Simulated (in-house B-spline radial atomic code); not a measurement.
**Cf⁴⁺: excited configurations in jj coupling**

Aim: the energies of several excited configurations of Cf⁴⁺ above a reference configuration, each from its own self-consistent run.

Method: Dirac-Hartree-Fock, average of configuration, Fermi nucleus, basis-set limit. Code: in-house B-spline radial atomic code version 1.

## 1. The system

| Quantity | Value |
| --- | --- |
| element | californium (Z = 98) |
| charge | +4 |
| electrons | 94 |
| configuration | 1s2 2s2 2p6 3s2 3p6 3d10 4s2 4p6 4d10 4f14 5s2 5p6 5d10 5f-6 5f+2 6s2 6p6 |
| Hamiltonian | Dirac-Coulomb |
| nucleus | Fermi, rms radius 5.843 fm |

In configurations, a minus sign after the shell means j = l − 1/2 and a plus sign j = l + 1/2; the count of electrons follows.

Input settings:

```ini
Z = 98
electrons = 94.0
configuration = 1s2 2s2 2p6 3s2 3p6 3d10 4s2 4p6 4d10 4f14 5s2 5p6 5d10 5f-6 5f+2 6s2 6p6
hamiltonian = dirac
method = hf
spin_polarised = False
nucleus = fermi
rms_radius = 5.843482606682491
mass_number = 251
atomic_mass = 251.079587171
speed_of_light = 137.035999084
```

The reference is known from an earlier run: -33056.834723 hartree in all. Up to eight levels, counted from the top:

| orbital | occupation | energy (eV) | <r> (bohr) |
| --- | --- | --- | --- |
| 5p3/2 | 4 | -319.30 | 0.6890 |
| 5d3/2 | 4 | -203.53 | 0.7605 |
| 5d5/2 | 6 | -184.22 | 0.7839 |
| 6s1/2 | 2 | -111.24 | 1.292 |
| 6p1/2 | 2 | -85.078 | 1.401 |
| 6p3/2 | 4 | -67.631 | 1.618 |
| 5f5/2 | 6 | -58.481 | 1.057 |
| 5f7/2 | 2 | -54.836 | 1.089 |

## 2. Run with 1s2 2s2 2p6 3s2 3p6 3d10 4s2 4p6 4d10 4f-6 4f+7 5s2 5p6 5d10 5f-3 5f+5 6s2 6p6 8f-1

Input settings:

```ini
Z = 98
electrons = 94.0
configuration = 1s2 2s2 2p6 3s2 3p6 3d10 4s2 4p6 4d10 4f-6 4f+7 5s2 5p6 5d10 5f-3 5f+5 6s2 6p6 8f-1
hamiltonian = dirac
method = hf
spin_polarised = False
nucleus = fermi
rms_radius = 5.843482606682491
mass_number = 251
atomic_mass = 251.079587171
speed_of_light = 137.035999084
```

Main fields of the result record, rounded:

```text
{
  "status": "converged",
  "iterations": 11,
  "energy [hartree]": {"total": -33035.6594667, "kinetic": 41913.2058058, "nuclear": -86375.0484198, "coulomb": 11942.2069875, "exact_exchange": -516.023840194},
  "breit [hartree]": {"gaunt": 53.07403, "retardation": -5.553256, "frequency_dependence": -1.369006},
  "qed [hartree]": {"self_energy": 44.87278, "uehling": -12.39109, "wichmann_kroll": 0.7058196},
  "recoil [hartree]": 0.03968881,
  "total_with_corrections [hartree]": -32956.2804956,
  "orbitals [hartree, bohr; first row names the columns]": [
    ["name", "occ", "eps", "<r>"],
    ["1s1/2", 2.0, -5000.3282, 0.0124],
    ["2s1/2", 2.0, -967.22416, 0.051149],
    ["2p1/2", 2.0, -933.97423, 0.041067],
    ["2p3/2", 4.0, -740.28293, 0.052114],
    ["3s1/2", 2.0, -255.0029, 0.13348],
    ["3p1/2", 2.0, -239.84059, 0.12502],
    ["3p3/2", 4.0, -194.01726, 0.14469],
    ["3d3/2", 4.0, -170.5296, 0.1245],
    ["3d5/2", 6.0, -161.60431, 0.13017],
    ["4s1/2", 2.0, -71.407744, 0.28783],
    ["4p1/2", 2.0, -64.409938, 0.28516],
    ["4p3/2", 4.0, -51.81293, 0.32162],
    ["4d3/2", 4.0, -40.783574, 0.31577],
    ["4d5/2", 6.0, -38.412633, 0.32659],
    ["4f5/2", 6.0, -23.952833, 0.30985],
    ["4f7/2", 7.0, -23.308304, 0.31435],
    ["5s1/2", 2.0, -18.81295, 0.58848],
    ["5p1/2", 2.0, -15.84206, 0.6068],
    ["5p3/2", 4.0, -12.620579, 0.68164],
    ["5d3/2", 4.0, -8.1216709, 0.74482],
    ["5d5/2", 6.0, -7.6509375, 0.77142],
    ["5f5/2", 3.0, -2.7586919, 0.99578],
    ["5f7/2", 5.0, -2.6796565, 1.0202],
    ["6s1/2", 2.0, -4.6276975, 1.2608],
    ["6p1/2", 2.0, -3.5853312, 1.363],
    ["6p3/2", 4.0, -2.9493846, 1.5533],
    ["8f5/2", 1.0, -0.33629666, 10.005]
  ],
  "sum_r [bohr^k]": {"-1": 881.6247, "1": 54.78632, "2": 155.0893},
  "energy_minus_base [hartree]": 21.1752566,
  "energy_minus_base_with_corrections [hartree]": 21.1878231
}
```

Wall time 2.1 s (1 thread, shared host).

energy_minus_base is the energy less that of the reference run.

## 3. 1s2 2s2 2p6 3s2 3p6 3d10 4s2 4p6 4d10 4f14 5s2 5p6 5d10 5f-1 5f+7 6s2 6p-1 6p+4 9f-1

Input settings:

```ini
Z = 98
electrons = 94.0
configuration = 1s2 2s2 2p6 3s2 3p6 3d10 4s2 4p6 4d10 4f14 5s2 5p6 5d10 5f-1 5f+7 6s2 6p-1 6p+4 9f-1
hamiltonian = dirac
method = hf
spin_polarised = False
nucleus = fermi
rms_radius = 5.843482606682491
mass_number = 251
atomic_mass = 251.079587171
speed_of_light = 137.035999084
```

Results of the run:

```text
{
  "status": "converged",
  "iterations": 13,
  "energy [hartree]": {"total": -33053.7333182, "kinetic": 41924.691998, "nuclear": -86471.5200331, "coulomb": 12013.0917758, "exact_exchange": -519.997058851},
  "breit [hartree]": {"gaunt": 53.04732, "retardation": -5.549851, "frequency_dependence": -1.36849},
  "qed [hartree]": {"self_energy": 44.86388, "uehling": -12.38889, "wichmann_kroll": 0.7056881},
  "recoil [hartree]": 0.03967972,
  "total_with_corrections [hartree]": -32974.383989,
  "orbitals [hartree, bohr; first row names the columns]": [
    ["name", "occ", "eps", "<r>"],
    ["1s1/2", 2.0, -4999.3016, 0.0124],
    ["2s1/2", 2.0, -966.09566, 0.051146],
    ["2p1/2", 2.0, -932.8632, 0.041065],
    ["2p3/2", 4.0, -739.15228, 0.052111],
    ["3s1/2", 2.0, -253.78404, 0.13349],
    ["3p1/2", 2.0, -238.59497, 0.12502],
    ["3p3/2", 4.0, -192.82984, 0.14472],
    ["3d3/2", 4.0, -169.27308, 0.1245],
    ["3d5/2", 6.0, -160.44452, 0.13023],
    ["4s1/2", 2.0, -70.442981, 0.28851],
    ["4p1/2", 2.0, -63.405548, 0.28598],
    ["4p3/2", 4.0, -50.959394, 0.32272],
    ["4d3/2", 4.0, -39.855508, 0.31726],
    ["4d5/2", 6.0, -37.620759, 0.32815],
    ["4f5/2", 6.0, -22.958999, 0.3127],
    ["4f7/2", 8.0, -22.407018, 0.31764],
    ["5s1/2", 2.0, -18.397193, 0.59335],
    ["5p1/2", 2.0, -15.391197, 0.61287],
    ["5p3/2", 4.0, -12.337295, 0.68909],
    ["5d3/2", 4.0, -7.7421916, 0.75354],
    ["5d5/2", 6.0, -7.4853019, 0.78443],
    ["5f5/2", 1.0, -2.5756648, 1.0469],
    ["5f7/2", 7.0, -2.5797336, 1.0568],
    ["6s1/2", 2.0, -4.5151607, 1.2771],
    ["6p1/2", 1.0, -3.5404106, 1.3842],
    ["6p3/2", 4.0, -2.9300042, 1.5743],
    ["9f5/2", 1.0, -0.24926525, 14.063]
  ],
  "sum_r [bohr^k]": {"-1": 882.609, "1": 58.52105, "2": 264.756},
  "energy_minus_base [hartree]": 3.10140509,
  "energy_minus_base_with_corrections [hartree]": 3.08432972
}
```

Run time: 2.4 s. Hardware: 1 thread, shared host.

## 4. Run with 1s2 2s2 2p6 3s2 3p6 3d10 4s2 4p6 4d10 4f14 5s2 5p6 5d10 5f-2 5f+5 6s2 6p6 6f+1

Input settings:

```ini
Z = 98
electrons = 94.0
configuration = 1s2 2s2 2p6 3s2 3p6 3d10 4s2 4p6 4d10 4f14 5s2 5p6 5d10 5f-2 5f+5 6s2 6p6 6f+1
hamiltonian = dirac
method = hf
spin_polarised = False
nucleus = fermi
rms_radius = 5.843482606682491
mass_number = 251
atomic_mass = 251.079587171
speed_of_light = 137.035999084
```

Results of the run:

```text
{
  "status": "converged",
  "iterations": 10,
  "energy [hartree]": {"total": -33055.2992786, "kinetic": 41928.9506521, "nuclear": -86486.5543911, "coulomb": 12021.6806401, "exact_exchange": -519.376179656},
  "breit [hartree]": {"gaunt": 53.06439, "retardation": -5.551467, "frequency_dependence": -1.368198},
  "qed [hartree]": {"self_energy": 44.86597, "uehling": -12.38956, "wichmann_kroll": 0.7057325},
  "recoil [hartree]": 0.03967828,
  "total_with_corrections [hartree]": -32975.9327391,
  "orbitals [hartree, bohr; first row names the columns]": [
    ["name", "occ", "eps", "<r>"],
    ["1s1/2", 2.0, -4999.1634, 0.0124],
    ["2s1/2", 2.0, -965.99052, 0.051147],
    ["2p1/2", 2.0, -932.75627, 0.041065],
    ["2p3/2", 4.0, -739.04735, 0.052111],
    ["3s1/2", 2.0, -253.70357, 0.13349],
    ["3p1/2", 2.0, -238.52393, 0.12502],
    ["3p3/2", 4.0, -192.74463, 0.14472],
    ["3d3/2", 4.0, -169.20314, 0.12451],
    ["3d5/2", 6.0, -160.35212, 0.13023],
    ["4s1/2", 2.0, -70.363369, 0.2885],
    ["4p1/2", 2.0, -63.334871, 0.28593],
    ["4p3/2", 4.0, -50.876462, 0.32272],
    ["4d3/2", 4.0, -39.779294, 0.31727],
    ["4d5/2", 6.0, -37.535111, 0.32812],
    ["4f5/2", 6.0, -22.894017, 0.31261],
    ["4f7/2", 8.0, -22.309499, 0.3177],
    ["5s1/2", 2.0, -18.312849, 0.59287],
    ["5p1/2", 2.0, -15.342525, 0.61186],
    ["5p3/2", 4.0, -12.220203, 0.68801],
    ["5d3/2", 4.0, -7.7086928, 0.75412],
    ["5d5/2", 6.0, -7.3149686, 0.78155],
    ["5f5/2", 2.0, -2.4850179, 1.0267],
    ["5f7/2", 5.0, -2.4398783, 1.045],
    ["6s1/2", 2.0, -4.4260015, 1.2716],
    ["6p1/2", 2.0, -3.3855947, 1.3769],
    ["6p3/2", 4.0, -2.7743743, 1.5677],
    ["6f7/2", 1.0, -0.74970897, 3.8697]
  ],
  "sum_r [bohr^k]": {"-1": 882.7624, "1": 48.47086, "2": 58.82306},
  "energy_minus_base [hartree]": 1.53544472,
  "energy_minus_base_with_corrections [hartree]": 1.53557955
}
```

Wall time 1.8 s (1 thread, shared host).

## 5. 1s2 2s2 2p6 3s2 3p6 3d10 4s2 4p6 4d10 4f-6 4f+7 5s2 5p6 5d10 5f+8 6s2 6p6 8p+1

Input settings:

```ini
Z = 98
electrons = 94.0
configuration = 1s2 2s2 2p6 3s2 3p6 3d10 4s2 4p6 4d10 4f-6 4f+7 5s2 5p6 5d10 5f+8 6s2 6p6 8p+1
hamiltonian = dirac
method = hf
spin_polarised = False
nucleus = fermi
rms_radius = 5.843482606682491
mass_number = 251
atomic_mass = 251.079587171
speed_of_light = 137.035999084
```

Results of the run:

```text
{
  "status": "converged",
  "iterations": 11,
  "energy [hartree]": {"total": -33035.8485142, "kinetic": 41913.0606658, "nuclear": -86379.7689545, "coulomb": 11948.767937, "exact_exchange": -517.908162574},
  "breit [hartree]": {"gaunt": 53.06925, "retardation": -5.553395, "frequency_dependence": -1.369202},
  "qed [hartree]": {"self_energy": 44.87383, "uehling": -12.39112, "wichmann_kroll": 0.7058218},
  "recoil [hartree]": 0.03969081,
  "total_with_corrections [hartree]": -32956.4736474,
  "orbitals [hartree, bohr; first row names the columns]": [
    ["name", "occ", "eps", "<r>"],
    ["1s1/2", 2.0, -5000.2809, 0.0124],
    ["2s1/2", 2.0, -967.17968, 0.051149],
    ["2p1/2", 2.0, -933.9288, 0.041067],
    ["2p3/2", 4.0, -740.23902, 0.052114],
    ["3s1/2", 2.0, -254.95784, 0.13348],
    ["3p1/2", 2.0, -239.77871, 0.12501],
    ["3p3/2", 4.0, -193.98197, 0.14469],
    ["3d3/2", 4.0, -170.45286, 0.12449],
    ["3d5/2", 6.0, -161.58173, 0.13018],
    ["4s1/2", 2.0, -71.359642, 0.28783],
    ["4p1/2", 2.0, -64.353812, 0.28517],
    ["4p3/2", 4.0, -51.767349, 0.32163],
    ["4d3/2", 4.0, -40.724491, 0.31574],
    ["4d5/2", 6.0, -38.371055, 0.32662],
    ["4f5/2", 6.0, -23.861589, 0.31002],
    ["4f7/2", 7.0, -23.285309, 0.31708],
    ["5s1/2", 2.0, -18.760793, 0.58836],
    ["5p1/2", 2.0, -15.721602, 0.6057],
    ["5p3/2", 4.0, -12.605734, 0.68191],
    ["5d3/2", 4.0, -7.8949071, 0.74241],
    ["5d5/2", 6.0, -7.7076601, 0.77225],
    ["5f7/2", 8.0, -2.655136, 1.0134],
    ["6s1/2", 2.0, -4.5645893, 1.26],
    ["6p1/2", 2.0, -3.4797863, 1.3675],
    ["6p3/2", 4.0, -2.8983473, 1.5493],
    ["8p3/2", 1.0, -0.62728699, 5.9118]
  ],
  "sum_r [bohr^k]": {"-1": 881.6728, "1": 50.71721, "2": 80.95767},
  "energy_minus_base [hartree]": 20.9862091,
  "energy_minus_base_with_corrections [hartree]": 20.9946713
}
```

Wall time 2.1 s (1 thread, shared host).

## 6. Run with 1s2 2s2 2p6 3s2 3p6 3d10 4s2 4p6 4d10 4f-5 4f+8 5s2 5p6 5d10 5f-4 5f+4 6s2 6p6 7s1

Input settings:

```ini
Z = 98
electrons = 94.0
configuration = 1s2 2s2 2p6 3s2 3p6 3d10 4s2 4p6 4d10 4f-5 4f+8 5s2 5p6 5d10 5f-4 5f+4 6s2 6p6 7s1
hamiltonian = dirac
method = hf
spin_polarised = False
nucleus = fermi
rms_radius = 5.843482606682491
mass_number = 251
atomic_mass = 251.079587171
speed_of_light = 137.035999084
```

Results of the run:

```text
{
  "status": "converged",
  "iterations": 10,
  "energy [hartree]": {"total": -33036.2016633, "kinetic": 41913.2566002, "nuclear": -86398.1567834, "coulomb": 11964.7576687, "exact_exchange": -516.059148699},
  "breit [hartree]": {"gaunt": 53.06187, "retardation": -5.553361, "frequency_dependence": -1.369187},
  "qed [hartree]": {"self_energy": 44.87678, "uehling": -12.39174, "wichmann_kroll": 0.7058542},
  "recoil [hartree]": 0.03969043,
  "total_with_corrections [hartree]": -32956.8317595,
  "orbitals [hartree, bohr; first row names the columns]": [
    ["name", "occ", "eps", "<r>"],
    ["1s1/2", 2.0, -5000.1003, 0.0124],
    ["2s1/2", 2.0, -967.00117, 0.051149],
    ["2p1/2", 2.0, -933.74839, 0.041067],
    ["2p3/2", 4.0, -740.06069, 0.052114],
    ["3s1/2", 2.0, -254.77578, 0.13348],
    ["3p1/2", 2.0, -239.57345, 0.125],
    ["3p3/2", 4.0, -193.81387, 0.14469],
    ["3d3/2", 4.0, -170.22345, 0.12445],
    ["3d5/2", 6.0, -161.43265, 0.1302],
    ["4s1/2", 2.0, -71.16205, 0.28781],
    ["4p1/2", 2.0, -64.085379, 0.28516],
    ["4p3/2", 4.0, -51.597196, 0.32157],
    ["4d3/2", 4.0, -40.394751, 0.31591],
    ["4d5/2", 6.0, -38.252735, 0.32642],
    ["4f5/2", 5.0, -23.66914, 0.30861],
    ["4f7/2", 8.0, -23.085619, 0.31485],
    ["5s1/2", 2.0, -18.560336, 0.58842],
    ["5p1/2", 2.0, -15.598708, 0.60734],
    ["5p3/2", 4.0, -12.357501, 0.68154],
    ["5d3/2", 4.0, -7.913331, 0.74621],
    ["5d5/2", 6.0, -7.3674123, 0.77094],
    ["5f5/2", 4.0, -2.5098424, 1.0029],
    ["5f7/2", 4.0, -2.4300442, 1.0209],
    ["6s1/2", 2.0, -4.3889445, 1.2616],
    ["6p1/2", 2.0, -3.3570197, 1.3665],
    ["6p3/2", 4.0, -2.7107529, 1.5674],
    ["7s1/2", 1.0, -1.4070457, 2.7883]
  ],
  "sum_r [bohr^k]": {"-1": 881.8605, "1": 47.64609, "2": 51.06423},
  "energy_minus_base [hartree]": 20.63306,
  "energy_minus_base_with_corrections [hartree]": 20.6365592
}
```

It took 1.9 s on 1 thread, shared host.

## 7. Configuration 1s2 2s2 2p6 3s2 3p6 3d10 4s2 4p6 4d10 4f-6 4f+7 5s2 5p6 5d10 5f-3 5f+5 6s2 6p6 6f+1

Input settings:

```ini
Z = 98
electrons = 94.0
configuration = 1s2 2s2 2p6 3s2 3p6 3d10 4s2 4p6 4d10 4f-6 4f+7 5s2 5p6 5d10 5f-3 5f+5 6s2 6p6 6f+1
hamiltonian = dirac
method = hf
spin_polarised = False
nucleus = fermi
rms_radius = 5.843482606682491
mass_number = 251
atomic_mass = 251.079587171
speed_of_light = 137.035999084
```

Results of the run:

```text
{
  "status": "converged",
  "iterations": 11,
  "energy [hartree]": {"total": -33036.0764054, "kinetic": 41913.5930995, "nuclear": -86390.7580493, "coulomb": 11957.1264602, "exact_exchange": -516.037915824},
  "breit [hartree]": {"gaunt": 53.07377, "retardation": -5.553228, "frequency_dependence": -1.368993},
  "qed [hartree]": {"self_energy": 44.87273, "uehling": -12.39108, "wichmann_kroll": 0.7058189},
  "recoil [hartree]": 0.03968961,
  "total_with_corrections [hartree]": -32956.6976979,
  "orbitals [hartree, bohr; first row names the columns]": [
    ["name", "occ", "eps", "<r>"],
    ["1s1/2", 2.0, -5000.1676, 0.0124],
    ["2s1/2", 2.0, -967.06309, 0.051149],
    ["2p1/2", 2.0, -933.81328, 0.041067],
    ["2p3/2", 4.0, -740.12184, 0.052114],
    ["3s1/2", 2.0, -254.84133, 0.13348],
    ["3p1/2", 2.0, -239.6789, 0.12502],
    ["3p3/2", 4.0, -193.85581, 0.14469],
    ["3d3/2", 4.0, -170.3678, 0.1245],
    ["3d5/2", 6.0, -161.44304, 0.13017],
    ["4s1/2", 2.0, -71.246442, 0.28783],
    ["4p1/2", 2.0, -64.248587, 0.28516],
    ["4p3/2", 4.0, -51.651749, 0.32162],
    ["4d3/2", 4.0, -40.622302, 0.31578],
    ["4d5/2", 6.0, -38.251557, 0.32659],
    ["4f5/2", 6.0, -23.791302, 0.30985],
    ["4f7/2", 7.0, -23.147478, 0.31435],
    ["5s1/2", 2.0, -18.652433, 0.5885],
    ["5p1/2", 2.0, -15.681184, 0.60682],
    ["5p3/2", 4.0, -12.460858, 0.68168],
    ["5d3/2", 4.0, -7.9611143, 0.74492],
    ["5d5/2", 6.0, -7.4922324, 0.77146],
    ["5f5/2", 3.0, -2.5989837, 0.99717],
    ["5f7/2", 5.0, -2.5226246, 1.0194],
    ["6s1/2", 2.0, -4.4697757, 1.2614],
    ["6p1/2", 2.0, -3.4280509, 1.3638],
    ["6p3/2", 4.0, -2.7939955, 1.5561],
    ["6f7/2", 1.0, -0.75341396, 3.8394]
  ],
  "sum_r [bohr^k]": {"-1": 881.785, "1": 48.63593, "2": 58.58214},
  "energy_minus_base [hartree]": 20.7583179,
  "energy_minus_base_with_corrections [hartree]": 20.7706208
}
```

Run time: 1.9 s. Hardware: 1 thread, shared host.

## 8. The excitation energies

| net move | configuration | energy above the reference (eV) | with Breit, QED, recoil (eV) | largest <r> (bohr) |
| --- | --- | --- | --- | --- |
| 4×5f5/2 → 3×5f7/2, 6f7/2 | 1s2 2s2 2p6 3s2 3p6 3d10 4s2 4p6 4d10 4f14 5s2 5p6 5d10 5f-2 5f+5 6s2 6p6 6f+1 | 41.782 | 41.785 | 3.87 |
| 5×5f5/2, 6p1/2 → 5×5f7/2, 9f5/2 | 1s2 2s2 2p6 3s2 3p6 3d10 4s2 4p6 4d10 4f14 5s2 5p6 5d10 5f-1 5f+7 6s2 6p-1 6p+4 9f-1 | 84.394 | 83.929 | 14.1 |
| 4f5/2, 2×5f5/2 → 2×5f7/2, 7s | 1s2 2s2 2p6 3s2 3p6 3d10 4s2 4p6 4d10 4f-5 4f+8 5s2 5p6 5d10 5f-4 5f+4 6s2 6p6 7s1 | 561.45 | 561.55 | 2.79 |
| 4f7/2, 3×5f5/2 → 3×5f7/2, 6f7/2 | 1s2 2s2 2p6 3s2 3p6 3d10 4s2 4p6 4d10 4f-6 4f+7 5s2 5p6 5d10 5f-3 5f+5 6s2 6p6 6f+1 | 564.86 | 565.20 | 3.84 |
| 4f7/2, 6×5f5/2 → 6×5f7/2, 8p3/2 | 1s2 2s2 2p6 3s2 3p6 3d10 4s2 4p6 4d10 4f-6 4f+7 5s2 5p6 5d10 5f+8 6s2 6p6 8p+1 | 571.06 | 571.29 | 5.91 |
| 4f7/2, 3×5f5/2 → 3×5f7/2, 8f5/2 | 1s2 2s2 2p6 3s2 3p6 3d10 4s2 4p6 4d10 4f-6 4f+7 5s2 5p6 5d10 5f-3 5f+5 6s2 6p6 8f-1 | 576.21 | 576.55 | 10.0 |

At the bottom stands 4×5f5/2 → 3×5f7/2, 6f7/2 (41.782 eV), at the top 4f7/2, 3×5f5/2 → 3×5f7/2, 8f5/2 (576.21 eV). 5 of them lie more than 2 % above the ionisation threshold that Koopmans' theorem gives (54.836 eV), where such states can decay by emitting an electron. Two partly filled shells share a symmetry and can mix in the average, which may lower the energy, for: 4×5f5/2 → 3×5f7/2, 6f7/2; 5×5f5/2, 6p1/2 → 5×5f7/2, 9f5/2; 4f5/2, 2×5f5/2 → 2×5f7/2, 7s; 4f7/2, 3×5f5/2 → 3×5f7/2, 6f7/2; 4f7/2, 3×5f5/2 → 3×5f7/2, 8f5/2. These are averages over configurations, without correlation, not spectroscopic levels.
